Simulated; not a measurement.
**Ge started on a C site in 4H SiC, 96 atoms, charge +1**

All numbers are computed with an electronic-structure code (PAW, plane waves).

## 1. The system as built

96 atoms (48 Si, 47 C, 1 Ge); a = 9.234 Å, b = 10.663 Å, c = 10.076 Å, α = 90.00°, β = 90.00°, γ = 90.00°. All atoms were shaken off their sites by about 0.02 Å along each axis. Defect site 1: (0.500, 0.417, 0.438). Starting moments add up to 1 μB.

The runs, in order: (2) PBEsol relaxation at the single k point (¼, ¼, ¼), on 1 × NVIDIA H100 80GB HBM3 with 2 threads of AMD EPYC 7R13; (3) HSE06 single point at the single k point (¼, ¼, ¼), on 1 × NVIDIA H100 80GB HBM3 with 2 threads of AMD EPYC 7R13.

## 2. Relaxing the atoms with PBEsol

Contents of in.yaml:

```yaml
crystal:
  lattice:
    - [9.234204, 0.000000, 0.000000]
    - [0.000000, 10.662740, 0.000000]
    - [0.000000, 0.000000, 10.075947]
  atoms:
    - { symbol: Si, position: [0.999876, 0.000901, 0.501795] }
    - { symbol: Si, position: [0.334035, 0.000099, 0.500175] }
    - { symbol: Si, position: [0.167516, 0.249685, 0.500301] }
    - { symbol: Si, position: [0.998989, 0.501319, 0.502311] }
    - { symbol: Si, position: [0.668418, 0.999999, 0.502406] }
    - { symbol: Si, position: [0.499969, 0.251282, 0.504612], spin: 0.2 }
    - { symbol: Si, position: [0.331123, 0.499548, 0.503245], spin: 0.2 }
    - { symbol: Si, position: [0.170093, 0.752063, 0.500013] }
    - { symbol: Si, position: [0.833087, 0.250784, 0.502995] }
    - { symbol: Si, position: [0.667444, 0.497372, 0.501750], spin: 0.2 }
    - { symbol: Si, position: [0.499554, 0.749240, 0.498750] }
    - { symbol: Si, position: [0.832981, 0.750950, 0.498731] }
    - { symbol: Si, position: [0.993595, 0.168010, 0.247225] }
    - { symbol: Si, position: [0.333918, 0.166883, 0.248451] }
    - { symbol: Si, position: [0.165665, 0.412839, 0.250235] }
    - { symbol: Si, position: [0.999436, 0.663112, 0.249173] }
    - { symbol: Si, position: [0.666815, 0.168475, 0.250460] }
    - { symbol: Si, position: [0.499172, 0.417165, 0.255260], spin: 0.2 }
    - { symbol: Si, position: [0.336340, 0.669904, 0.251959] }
    - { symbol: Si, position: [0.165863, 0.915963, 0.249362] }
    - { symbol: Si, position: [0.832174, 0.416260, 0.247461] }
    - { symbol: Si, position: [0.662910, 0.664852, 0.248618] }
    - { symbol: Si, position: [0.497731, 0.917404, 0.247889] }
    - { symbol: Si, position: [0.829395, 0.919932, 0.248807] }
    - { symbol: Si, position: [0.166075, 0.086112, 0.750490] }
    - { symbol: Si, position: [0.999698, 0.333806, 0.751840] }
    - { symbol: Si, position: [0.502991, 0.086074, 0.750426] }
    - { symbol: Si, position: [0.333076, 0.334784, 0.753418] }
    - { symbol: Si, position: [0.167081, 0.582127, 0.752383] }
    - { symbol: Si, position: [0.997223, 0.836143, 0.749639] }
    - { symbol: Si, position: [0.830366, 0.082025, 0.749347] }
    - { symbol: Si, position: [0.668109, 0.336083, 0.753585] }
    - { symbol: Si, position: [0.499244, 0.585928, 0.749303] }
    - { symbol: Si, position: [0.333482, 0.833991, 0.746224] }
    - { symbol: Si, position: [0.829884, 0.586641, 0.749974] }
    - { symbol: Si, position: [0.667058, 0.835172, 0.748034] }
    - { symbol: Si, position: [0.998383, 0.001408, 0.002993] }
    - { symbol: Si, position: [0.331881, 0.999992, 0.999413] }
    - { symbol: Si, position: [0.169241, 0.248095, 0.999480] }
    - { symbol: Si, position: [0.996426, 0.499462, 0.000084] }
    - { symbol: Si, position: [0.669645, 0.999743, 0.003709] }
    - { symbol: Si, position: [0.499704, 0.252951, 0.000793] }
    - { symbol: Si, position: [0.336580, 0.500034, 0.001535] }
    - { symbol: Si, position: [0.165128, 0.747324, 0.000429] }
    - { symbol: Si, position: [0.836446, 0.251715, 0.996563] }
    - { symbol: Si, position: [0.671394, 0.495638, 0.995941] }
    - { symbol: Si, position: [0.502717, 0.749381, 0.000223] }
    - { symbol: Si, position: [0.834816, 0.750329, 0.000201] }
    - { symbol: C, position: [0.000714, 0.998673, 0.185707] }
    - { symbol: C, position: [0.334869, 0.001186, 0.186003] }
    - { symbol: C, position: [0.165452, 0.247722, 0.191844] }
    - { symbol: C, position: [0.000046, 0.502432, 0.186808] }
    - { symbol: C, position: [0.667310, 0.000681, 0.187046] }
    - { symbol: C, position: [0.498697, 0.247564, 0.186612] }
    - { symbol: C, position: [0.333285, 0.500656, 0.185945] }
    - { symbol: C, position: [0.164355, 0.749662, 0.191304] }
    - { symbol: C, position: [0.834115, 0.250518, 0.183347] }
    - { symbol: C, position: [0.664133, 0.499930, 0.189024] }
    - { symbol: C, position: [0.498629, 0.746336, 0.184654] }
    - { symbol: C, position: [0.834992, 0.749306, 0.189453] }
    - { symbol: C, position: [0.998181, 0.999571, 0.686132] }
    - { symbol: C, position: [0.332519, 0.001122, 0.685836] }
    - { symbol: C, position: [0.167004, 0.250464, 0.691784] }
    - { symbol: C, position: [0.999587, 0.500386, 0.687994] }
    - { symbol: C, position: [0.667556, 0.000868, 0.690695] }
    - { symbol: C, position: [0.501012, 0.248444, 0.686202] }
    - { symbol: C, position: [0.333669, 0.502873, 0.684256] }
    - { symbol: C, position: [0.167938, 0.750028, 0.688081] }
    - { symbol: C, position: [0.832575, 0.250444, 0.683736] }
    - { symbol: C, position: [0.667577, 0.499337, 0.685592] }
    - { symbol: C, position: [0.499290, 0.748088, 0.684874] }
    - { symbol: C, position: [0.832734, 0.751210, 0.689654] }
    - { symbol: C, position: [0.000416, 0.168673, 0.437416] }
    - { symbol: C, position: [0.330796, 0.167596, 0.435802] }
    - { symbol: C, position: [0.164770, 0.417502, 0.439717] }
    - { symbol: C, position: [0.998287, 0.667981, 0.438063] }
    - { symbol: C, position: [0.666381, 0.166474, 0.439485] }
    - { symbol: C, position: [0.331011, 0.666949, 0.436272] }
    - { symbol: C, position: [0.171492, 0.917300, 0.438586] }
    - { symbol: C, position: [0.832886, 0.417167, 0.440485] }
    - { symbol: C, position: [0.666987, 0.666285, 0.436918] }
    - { symbol: C, position: [0.505858, 0.916584, 0.436424] }
    - { symbol: C, position: [0.831499, 0.914539, 0.433247] }
    - { symbol: C, position: [0.168858, 0.082928, 0.938117] }
    - { symbol: C, position: [0.994115, 0.333625, 0.940921] }
    - { symbol: C, position: [0.500127, 0.082877, 0.938010] }
    - { symbol: C, position: [0.334236, 0.333427, 0.940940] }
    - { symbol: C, position: [0.164387, 0.586215, 0.936791] }
    - { symbol: C, position: [0.998574, 0.833313, 0.939659] }
    - { symbol: C, position: [0.836365, 0.084306, 0.939797] }
    - { symbol: C, position: [0.670289, 0.338026, 0.939437] }
    - { symbol: C, position: [0.499729, 0.586432, 0.939091] }
    - { symbol: C, position: [0.331078, 0.835023, 0.942268] }
    - { symbol: C, position: [0.829052, 0.581681, 0.938350] }
    - { symbol: C, position: [0.666269, 0.835246, 0.940115] }
    - { symbol: Ge, position: [0.501709, 0.416414, 0.439284], spin: 0.2 }
  symmetry: { detect: false }
kpoints:
  mp_grid: { grid: [1, 1, 1], shift: [0.25, 0.25, 0.25] }
hamiltonian:
  xc: pbesol
total_charge: 1
magnetization:
  spin_polarized: true
scf:
  occupations: { method: fermi_dirac, width: 0.01 }
relax:
  f_tol: 0.03
  max_steps: 80
  escape_saddle: false
  adjacent_minimum: "off"
output:
  forces: true
  eigenvalues: true
  populations: true
  charged_corrections: { epsilon: 9.7 }
```

Run with:

```
> dft run in.yaml --threads 2 --pin off --max-ram 30400MiB --runs-dir r --events-out ev --progress --plain --backend cuda --devices 0, --max-vram 18GiB
```

**Question.** How long does this run take on 1 × NVIDIA H100 80GB HBM3 with 2 threads of AMD EPYC 7R13, shared host, and how much memory does it need?

About 65 s, with a peak of 1.4 GiB on the host.
